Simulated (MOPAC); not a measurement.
**PM3 run of CH7GeN (SMILES C[NH][GeH3])**

What is the adiabatic ionisation energy of CH7GeN at PM3? 

Program for the calculation: MOPAC 23.2.5.

1 further run of the same task is left out (set aside as unsound or not needed).

### Step 1. The molecule

CH7GeN has 10 atoms, charge 0, and is taken as a singlet. SMILES: `C[NH][GeH3]`. All atoms were displaced at random from a relaxed shape. The run starts from this shape.

Bond lengths: C1–N2 1.446 Å, N2–Ge3 1.857 Å, C1–H4 1.086 Å, C1–H5 1.089 Å, C1–H6 1.074 Å, N2–H7 1.016 Å, Ge3–H8 1.521 Å, Ge3–H9 1.545 Å, Ge3–H10 1.550 Å. Some angles: C1–N2–Ge3 117.3°, C1–N2–H7 113.1°, Ge3–N2–H7 113.0°, N2–C1–H4 108.7°, N2–C1–H5 114.0°, N2–C1–H6 111.4°, N2–Ge3–H8 108.0°, N2–Ge3–H9 107.1°, N2–Ge3–H10 112.5°, H4–C1–H5 107.6°.

### Step 2. A structure relaxation at PM3

calc.mop

```
PM3 CYCLES=300 GRADIENTS EF GNORM=0.02 DISP CHARGE=0 MULLIK AUX(PRECISION=6) T=10M THREADS=1
CH7GeN charge 0
C[NH][GeH3]
C     -0.831383 +1     0.718295 +1    -0.861302 +1
N     -0.332452 +1    -0.559935 +1    -0.404551 +1
Ge     0.833809 +1    -0.552689 +1     1.041030 +1
H     -1.613104 +1     0.544315 +1    -1.594447 +1
H     -0.075263 +1     1.347553 +1    -1.329208 +1
H     -1.275534 +1     1.275173 +1    -0.057102 +1
H     -0.021965 +1    -1.161259 +1    -1.162538 +1
H      1.252231 +1    -1.989408 +1     1.313738 +1
H      0.068632 +1     0.053151 +1     2.239012 +1
H      2.095399 +1     0.309716 +1     0.779945 +1
```

The run is started by

```
$ mopac calc.mop
```

calc.out (excerpt; [...] marks lines left out):

```text
MOPAC v23.2.5
PM3 CALCULATION RESULTS
[...]
 *  GNORM      - EXIT WHEN GRADIENT NORM DROPS BELOW 0.020
[...]
           Empirical Formula: C H7 N Ge  =    10 atoms
      MOLECULAR POINT GROUP   :   C1
[...]
 CYCLE:     1 TIME:   0.000 TIME LEFT: 10.00M  GRAD.:    54.798 HEAT:  16.90935
[...]
 CYCLE:    89 TIME:   0.008 TIME LEFT: 10.00M  GRAD.:     0.011 HEAT:  14.33445
[...]
     SCF FIELD WAS ACHIEVED
[...]
                              SUM =         14.33445 KCAL/MOL = FINAL HEAT OF FORMATION
          TOTAL ENERGY            =       -475.75816 EV
          ELECTRONIC ENERGY       =      -1465.26340 EV
          CORE-CORE REPULSION     =        989.50525 EV
          COSMO AREA              =        111.06 SQUARE ANGSTROMS
          COSMO VOLUME            =         99.28 CUBIC ANGSTROMS
          GRADIENT NORM           =          0.01127          =       0.00356 PER ATOM
          IONIZATION POTENTIAL    =          9.214652 EV
          HOMO LUMO ENERGIES (EV) =         -9.215  0.142
          NO. OF FILLED LEVELS    =         10
          MOLECULAR WEIGHT        =        105.6630         POINT GROUP:  C1
[...]
                             CARTESIAN COORDINATES
   1    C       -0.778830392     0.697494773    -0.813412427
   2    N       -0.378366108    -0.651529422    -0.440845061
   3   Ge        0.808700573    -0.521484529     1.012774588
   4    H       -1.588573984     0.650462249    -1.555532311
   5    H        0.031175079     1.310739056    -1.239543986
   6    H       -1.162087532     1.209641707     0.079627046
   7    H       -0.019063776    -1.158462674    -1.217395318
   8    H        1.302528833    -1.895895795     1.393902391
   9    H        0.057359714     0.061126311     2.186922103
  10    H        2.011886249     0.350067675     0.751190630
           Empirical Formula: C H7 N Ge  =    10 atoms
[...]
              NET ATOMIC CHARGES AND DIPOLE CONTRIBUTIONS
  ATOM NO.   TYPE          CHARGE      No. of ELECS.   s-Pop       p-Pop
    1          C          -0.092487        4.0925     1.14691     2.94558
    2          N          -0.163803        5.1638     1.49506     3.66874
    3         Ge           0.337139        3.6629     0.70249     2.96037
    4          H           0.041812        0.9582     0.95819
    5          H           0.020382        0.9796     0.97962
    6          H           0.050673        0.9493     0.94933
    7          H           0.062852        0.9371     0.93715
    8          H          -0.075298        1.0753     1.07530
    9          H          -0.074588        1.0746     1.07459
   10          H          -0.106683        1.1067     1.10668
 DIPOLE           X         Y         Z       TOTAL
 POINT-CHG.    -0.174     0.046    -0.106     0.209
 HYBRID         0.932     0.557    -0.496     1.194
 SUM            0.758     0.604    -0.602     1.141
[...]
 * JOB ENDED NORMALLY *
[...]
```

Run time: 0.16 s. Hardware: 1 thread of AMD EPYC 7B13 (Zen 3), shared host.

The path in brief:

| step | energy from the first frame kept (eV) | largest force (eV/Å) |
| --- | --- | --- |
| 0 | 0.0000 | 1.3583 |
| 4 | -0.0742 | 0.3917 |
| 8 | -0.0917 | 0.1773 |
| 12 | -0.1046 | 0.1385 |
| 16 | -0.1106 | 0.0639 |
| 20 | -0.1112 | 0.0158 |
| 24 | -0.1113 | 0.0095 |
| 28 | -0.1113 | 0.0062 |
| 32 | -0.1114 | 0.0147 |
| 36 | -0.1116 | 0.0101 |
| 40 | -0.1116 | 0.0028 |
| 44 | -0.1116 | 0.0029 |
| 48 | -0.1116 | 0.0039 |
| 52 | -0.1116 | 0.0053 |
| 56 | -0.1115 | 0.0198 |
| 60 | -0.1116 | 0.0023 |
| 64 | -0.1116 | 0.0093 |
| 68 | -0.1116 | 0.0015 |
| 72 | -0.1115 | 0.0286 |
| 76 | -0.1117 | 0.0015 |
| 80 | -0.1117 | 0.0011 |
| 84 | -0.1117 | 0.0006 |
| 88 | -0.1117 | 0.0002 |

After the run. Bond lengths: C1–N2 1.456 Å, N2–Ge3 1.881 Å, C1–H4 1.099 Å, C1–H5 1.102 Å, C1–H6 1.098 Å, N2–H7 0.995 Å, Ge3–H8 1.509 Å, Ge3–H9 1.511 Å, Ge3–H10 1.509 Å. Some angles: C1–N2–Ge3 107.9°, C1–N2–H7 111.8°, Ge3–N2–H7 114.2°, N2–C1–H4 109.6°, N2–C1–H5 114.4°, N2–C1–H6 108.7°, N2–Ge3–H8 109.8°, N2–Ge3–H9 108.3°, N2–Ge3–H10 114.2°, H4–C1–H5 107.7°.

### Step 3. The doublet cation: a geometry optimisation at PM3

mol.mop

```
PM3 CYCLES=300 CHARGE=1 DISP DOUBLET GNORM=0.05 UHF THREADS=1 AUX(PRECISION=6)
CH7GeN, PM3

C     -0.778830 1     0.697495 1    -0.813412 1
N     -0.378366 1    -0.651529 1    -0.440845 1
Ge     0.808701 1    -0.521485 1     1.012775 1
H     -1.588574 1     0.650462 1    -1.555532 1
H      0.031175 1     1.310739 1    -1.239544 1
H     -1.162088 1     1.209642 1     0.079627 1
H     -0.019064 1    -1.158463 1    -1.217395 1
H      1.302529 1    -1.895896 1     1.393902 1
H      0.057360 1     0.061126 1     2.186922 1
H      2.011886 1     0.350068 1     0.751191 1
```

The run is started by

```
$ mopac mol.mop
```

mol.out:

```text
MOPAC v23.2.5
PM3 CALCULATION RESULTS

 *  PM3        - The PM3 Hamiltonian to be used
 *  DOUBLET    - SPIN STATE DEFINED AS A DOUBLET
 *  UHF        - UNRESTRICTED HARTREE-FOCK CALCULATION
 *
 *
 *
 *                 CHARGE ON SYSTEM = +1
 *
 *
 *
 *  THREADS=1  - MULTI-THREADING NOT USED
 *  CYCLES=    - DO A MAXIMUM OF 300 STEPS
 *  GNORM      - EXIT WHEN GRADIENT NORM DROPS BELOW 0.050
 *  AUX        - OUTPUT AUXILIARY INFORMATION
 *  DISP       - PRINT DISPERSION AND HYDROGEN BOND ENERGIES
PM3 CYCLES=300 CHARGE=1 DISP DOUBLET GNORM=0.05 UHF THREADS=1 AUX(PRECISION=6)
 CH7GeN, PM3

   ATOM   CHEMICAL          X               Y               Z
  NUMBER   SYMBOL      (ANGSTROMS)     (ANGSTROMS)     (ANGSTROMS)

     1       C         -0.77883000  *   0.69749500  *  -0.81341200  *
     2       N         -0.37836600  *  -0.65152900  *  -0.44084500  *
     3      Ge          0.80870100  *  -0.52148500  *   1.01277500  *
     4       H         -1.58857400  *   0.65046200  *  -1.55553200  *
     5       H          0.03117500  *   1.31073900  *  -1.23954400  *
     6       H         -1.16208800  *   1.20964200  *   0.07962700  *
     7       H         -0.01906400  *  -1.15846300  *  -1.21739500  *
     8       H          1.30252900  *  -1.89589600  *   1.39390200  *
     9       H          0.05736000  *   0.06112600  *   2.18692200  *
    10       H          2.01188600  *   0.35006800  *   0.75119100  *

          CARTESIAN COORDINATES

    NO.       ATOM           X           Y           Z

     1         C         -0.7788      0.6975     -0.8134
     2         N         -0.3784     -0.6515     -0.4408
     3        Ge          0.8087     -0.5215      1.0128
     4         H         -1.5886      0.6505     -1.5555
     5         H          0.0312      1.3107     -1.2395
     6         H         -1.1621      1.2096      0.0796
     7         H         -0.0191     -1.1585     -1.2174
     8         H          1.3025     -1.8959      1.3939
     9         H          0.0574      0.0611      2.1869
    10         H          2.0119      0.3501      0.7512

           Empirical Formula: C H7 N Ge  =    10 atoms

      MOLECULAR POINT GROUP   :   C1

 DOUBLET STATE CALCULATION

          UHF CALCULATION, NO. OF ALPHA ELECTRONS =   10
                           NO. OF BETA  ELECTRONS =    9

          Geometry optimization using EF

          DIAGONAL MATRIX USED AS START HESSIAN

 CYCLE:     1 TIME:   0.000 TIME LEFT:  2.00D  GRAD.:    91.530 HEAT:  212.2593
 CYCLE:     2 TIME:   0.008 TIME LEFT:  2.00D  GRAD.:    91.552 HEAT:  208.7358
 CYCLE:     3 TIME:   0.000 TIME LEFT:  2.00D  GRAD.:    65.746 HEAT:  204.2020
 CYCLE:     4 TIME:   0.000 TIME LEFT:  2.00D  GRAD.:    81.455 HEAT:  203.8728
 CYCLE:     5 TIME:   0.008 TIME LEFT:  2.00D  GRAD.:    77.026 HEAT:  203.5703
 CYCLE:     6 TIME:   0.000 TIME LEFT:  2.00D  GRAD.:    61.097 HEAT:  202.3425
 CYCLE:     7 TIME:   0.000 TIME LEFT:  2.00D  GRAD.:    29.149 HEAT:  201.2970
 CYCLE:     8 TIME:   0.008 TIME LEFT:  2.00D  GRAD.:    22.094 HEAT:  201.0354
 CYCLE:     9 TIME:   0.000 TIME LEFT:  2.00D  GRAD.:    14.523 HEAT:  200.5936
 CYCLE:    10 TIME:   0.000 TIME LEFT:  2.00D  GRAD.:    13.764 HEAT:  200.2382
[... 151 lines of further cycles ...]
 CYCLE:   162 TIME:   0.000 TIME LEFT:  2.00D  GRAD.:     0.071 HEAT:  198.8698
 CYCLE:   163 TIME:   0.000 TIME LEFT:  2.00D  GRAD.:     0.073 HEAT:  198.8696
 CYCLE:   164 TIME:   0.000 TIME LEFT:  2.00D  GRAD.:     4.082 HEAT:  198.8770
 CYCLE:   165 TIME:   0.000 TIME LEFT:  2.00D  GRAD.:     0.997 HEAT:  198.8654
 CYCLE:   166 TIME:   0.008 TIME LEFT:  2.00D  GRAD.:     0.344 HEAT:  198.8686
 CYCLE:   167 TIME:   0.008 TIME LEFT:  2.00D  GRAD.:     2.776 HEAT:  198.8725
 CYCLE:   168 TIME:   0.000 TIME LEFT:  2.00D  GRAD.:     0.233 HEAT:  198.8685
 CYCLE:   169 TIME:   0.008 TIME LEFT:  2.00D  GRAD.:     0.172 HEAT:  198.8684
 CYCLE:   170 TIME:   0.000 TIME LEFT:  2.00D  GRAD.:     0.050 HEAT:  198.8684
 CYCLE:   171 TIME:   0.000 TIME LEFT:  2.00D  GRAD.:     0.027 HEAT:  198.8684

     GRADIENT =  0.02725 IS LESS THAN CUTOFF =  0.05000

 -------------------------------------------------------------------------------
 PM3 CYCLES=300 CHARGE=1 DISP DOUBLET GNORM=0.05 UHF THREADS=1 AUX(PRECISION=6)
 CH7GeN, PM3

     GEOMETRY OPTIMISED USING EIGENVECTOR FOLLOWING (EF).
     SCF FIELD WAS ACHIEVED

                              PM3 CALCULATION

          FINAL HEAT OF FORMATION =        198.86840 KCAL/MOL =     832.06539 KJ/MOL

          TOTAL ENERGY            =     -10786.70982 KCAL/MOL = ELECTRONIC ENERGY + CORE-CORE REPULSION
          ENERGY OF ATOMS         =      10985.57822 KCAL/MOL
                              SUM =        198.86840 KCAL/MOL
          DISPERSION ENERGY       =          0.00000 KCAL/MOL
                              SUM =        198.86840 KCAL/MOL = FINAL HEAT OF FORMATION

          TOTAL ENERGY            =       -467.75601 EV
          ELECTRONIC ENERGY       =      -1450.21958 EV
          CORE-CORE REPULSION     =        982.46357 EV
          COSMO AREA              =        112.30 SQUARE ANGSTROMS
          COSMO VOLUME            =         99.80 CUBIC ANGSTROMS

          GRADIENT NORM           =          0.02725          =       0.00862 PER ATOM
          IONIZATION POTENTIAL    =         16.467462 EV
          ALPHA SOMO LUMO (EV)    =        -16.467 -6.345
          BETA  SOMO LUMO (EV)    =        -16.898 -7.112
          NO. OF ALPHA ELECTRONS  =         10
          NO. OF BETA  ELECTRONS  =          9
          MOLECULAR WEIGHT        =        105.6630         POINT GROUP:  C1

          MOLECULAR DIMENSIONS (Angstroms)

            Atom       Atom       Distance
            H     8    H     5     4.81098
            H    10    H     4     3.72941
            H     7    H     9     3.37970

          SCF CALCULATIONS        =        205

          WALL-CLOCK TIME         =      0.625 SECONDS
          COMPUTATION TIME        =      0.397 SECONDS

   ATOM   CHEMICAL          X               Y               Z
  NUMBER   SYMBOL      (ANGSTROMS)     (ANGSTROMS)     (ANGSTROMS)

     1       C         -0.94012801  *   0.65875461  *  -0.83692514  *
     2       N          0.00628804  *  -0.38699169  *  -0.60752324  *
     3      Ge          0.81010488  *  -0.55926434  *   1.08209069  *
     4       H         -1.92684823  *   0.24387374  *  -1.11981420  *
     5       H         -0.62489294  *   1.30792868  *  -1.67603305  *
     6       H         -1.06713191  *   1.28157717  *   0.06381460  *
     7       H          0.20620376  *  -0.98693583  *  -1.36956796  *
     8       H          0.72178857  *  -1.99395640  *   1.55344137  *
     9       H          0.15444613  *   0.35490646  *   2.08754897  *
    10       H          2.28062315  *  -0.21152286  *   0.97405409  *

                             CARTESIAN COORDINATES

   1    C       -0.940128007     0.658754614    -0.836925145
   2    N        0.006288035    -0.386991691    -0.607523243
   3   Ge        0.810104879    -0.559264343     1.082090689
   4    H       -1.926848235     0.243873738    -1.119814204
   5    H       -0.624892938     1.307928676    -1.676033050
   6    H       -1.067131911     1.281577169     0.063814598
   7    H        0.206203762    -0.986935828    -1.369567965
   8    H        0.721788573    -1.993956396     1.553441365
   9    H        0.154446127     0.354906460     2.087548971
  10    H        2.280623149    -0.211522864     0.974054093

           Empirical Formula: C H7 N Ge  =    10 atoms

      MOLECULAR POINT GROUP   :   C1

          ALPHA EIGENVALUES
 -39.34462 -29.11129 -23.56025 -22.37042 -21.29594 -19.85164 -18.57763 -17.95654
 -16.98361 -16.46746  -6.34519  -4.47844  -4.41151  -3.34215  -2.25961  -2.04769
  -1.70827  -1.38073  -1.15234

           BETA EIGENVALUES
 -39.05857 -28.63239 -23.29976 -22.14537 -20.10810 -19.59279 -18.42723 -17.04359
 -16.89785  -7.11242  -6.10075  -4.31026  -4.08029  -3.09966  -2.10511  -1.97927
  -1.52082  -1.35776  -0.99986

              NET ATOMIC CHARGES AND DIPOLE CONTRIBUTIONS

  ATOM NO.   TYPE          CHARGE      No. of ELECS.   s-Pop       p-Pop
    1          C          -0.196812        4.1968     1.16302     3.03379
    2          N           0.280922        4.7191     1.36813     3.35095
    3         Ge           0.522028        3.4780     0.71294     2.76504
    4          H           0.129091        0.8709     0.87091
    5          H           0.127867        0.8721     0.87213
    6          H           0.112174        0.8878     0.88783
    7          H           0.102795        0.8972     0.89720
    8          H          -0.022888        1.0229     1.02289
    9          H          -0.036385        1.0364     1.03638
   10          H          -0.018793        1.0188     1.01879
 DIPOLE           X         Y         Z       TOTAL
 POINT-CHG.    -1.588     0.519    -3.055     3.482
 HYBRID        -0.347    -0.013    -0.935     0.998
 SUM           -1.935     0.506    -3.990     4.463

          ATOMIC ORBITAL ELECTRON POPULATIONS

     Atom    s        px        py        pz
    1  C   1.16302   0.98409   0.96471   1.08499
    2  N   1.36813   1.10386   1.07011   1.17697
    3 Ge   0.71294   0.97844   1.05748   0.72911
    4  H   0.87091
    5  H   0.87213
    6  H   0.88783
    7  H   0.89720
    8  H   1.02289
    9  H   1.03638
   10  H   1.01879

                    (SZ)    =    0.500000
                    (S**2)  =    0.764765

          ATOMIC ORBITAL SPIN POPULATIONS

    Atom   Total    s     px     py     pz
         Atomic
    1  C -0.0590 -0.009 -0.019 -0.017 -0.014
    2  N  0.9667  0.033  0.491  0.338  0.104
    3 Ge -0.1737 -0.024 -0.064 -0.047 -0.038
    4  H  0.0588  0.059
    5  H  0.0546  0.055
    6  H  0.0037  0.004
    7  H -0.0279 -0.028
    8  H  0.0671  0.067
    9  H  0.0147  0.015
   10  H  0.0949  0.095

 *                    *
 * JOB ENDED NORMALLY *
 *                    *

 TOTAL JOB TIME:             0.63 SECONDS

 == MOPAC DONE ==
```

Wall time 0.67 s (1 thread of AMD EPYC 7B13 (Zen 3), shared host).

The path in brief:

| step | energy from the first frame kept (eV) | largest force (eV/Å) |
| --- | --- | --- |
| 0 | 0.0000 | 3.2163 |
| 7 | -0.4867 | 0.5454 |
| 14 | -0.5514 | 0.1039 |
| 21 | -0.5590 | 0.0356 |
| 28 | -0.5627 | 0.0664 |
| 35 | -0.5691 | 0.0951 |
| 42 | -0.5767 | 0.0473 |
| 49 | -0.5779 | 0.0633 |
| 56 | -0.5783 | 0.0191 |
| 63 | -0.5785 | 0.0081 |
| 70 | -0.5783 | 0.0832 |
| 77 | -0.5781 | 0.1686 |
| 84 | -0.5785 | 0.0597 |
| 91 | -0.5785 | 0.0831 |
| 98 | -0.5787 | 0.0149 |
| 105 | -0.5789 | 0.0157 |
| 112 | -0.5791 | 0.0156 |
| 119 | -0.5796 | 0.0480 |
| 126 | -0.5799 | 0.0523 |
| 133 | -0.5804 | 0.0241 |
| 140 | -0.5803 | 0.0081 |
| 147 | -0.5804 | 0.0293 |
| 154 | -0.5805 | 0.0126 |
| 161 | -0.5806 | 0.0015 |
| 168 | -0.5807 | 0.0051 |
| 170 | -0.5807 | 0.0008 |

After the run. Bond lengths: C1–N2 1.429 Å, N2–Ge3 1.879 Å, C1–H4 1.107 Å, C1–H5 1.107 Å, C1–H6 1.102 Å, N2–H7 0.990 Å, Ge3–H8 1.513 Å, Ge3–H9 1.509 Å, Ge3–H10 1.515 Å. Some angles: C1–N2–Ge3 119.7°, C1–N2–H7 117.0°, Ge3–N2–H7 123.4°, N2–C1–H4 110.9°, N2–C1–H5 111.2°, N2–C1–H6 111.0°, N2–Ge3–H8 110.0°, N2–Ge3–H9 111.0°, N2–Ge3–H10 109.3°, H4–C1–H5 106.3°.

### Step 4. What came out

Level: PM3.

| quantity | value |
| --- | --- |
| run 1, PM3: total energy at the end | -17.48379 Eh |
| run 1, PM3: dipole moment | 1.14 D |
| run 1, PM3: HOMO energy | -9.21 eV |
| run 1, PM3: LUMO energy | 0.14 eV |
| run 1, PM3: HOMO–LUMO gap | 9.36 eV |
| run 1, PM3: heat of formation | 14.3 kcal/mol |
| doublet cation: total energy at the end | -17.18972 Eh |
| doublet cation: HOMO energy (over α and β) | -16.47 eV |
| doublet cation: LUMO energy (over α and β) | -7.11 eV |
| doublet cation: heat of formation | 198.9 kcal/mol |
| doublet cation: ⟨S²⟩ | 0.765 |
| adiabatic ionisation energy (to the doublet cation, no zero-point term) | 8.002 eV |

What this shows: The adiabatic ionisation energy (to the doublet cation, no zero-point term) is 8.00 eV (772 kJ/mol). The optimisation (run 1, PM3) took 88 steps and changed the energy by -0.112 eV. Mulliken charges (run 1, PM3) run from -0.29 on C1 to +0.51 on Ge3. The optimisation (doublet cation) took 170 steps and changed the energy by -0.581 eV.
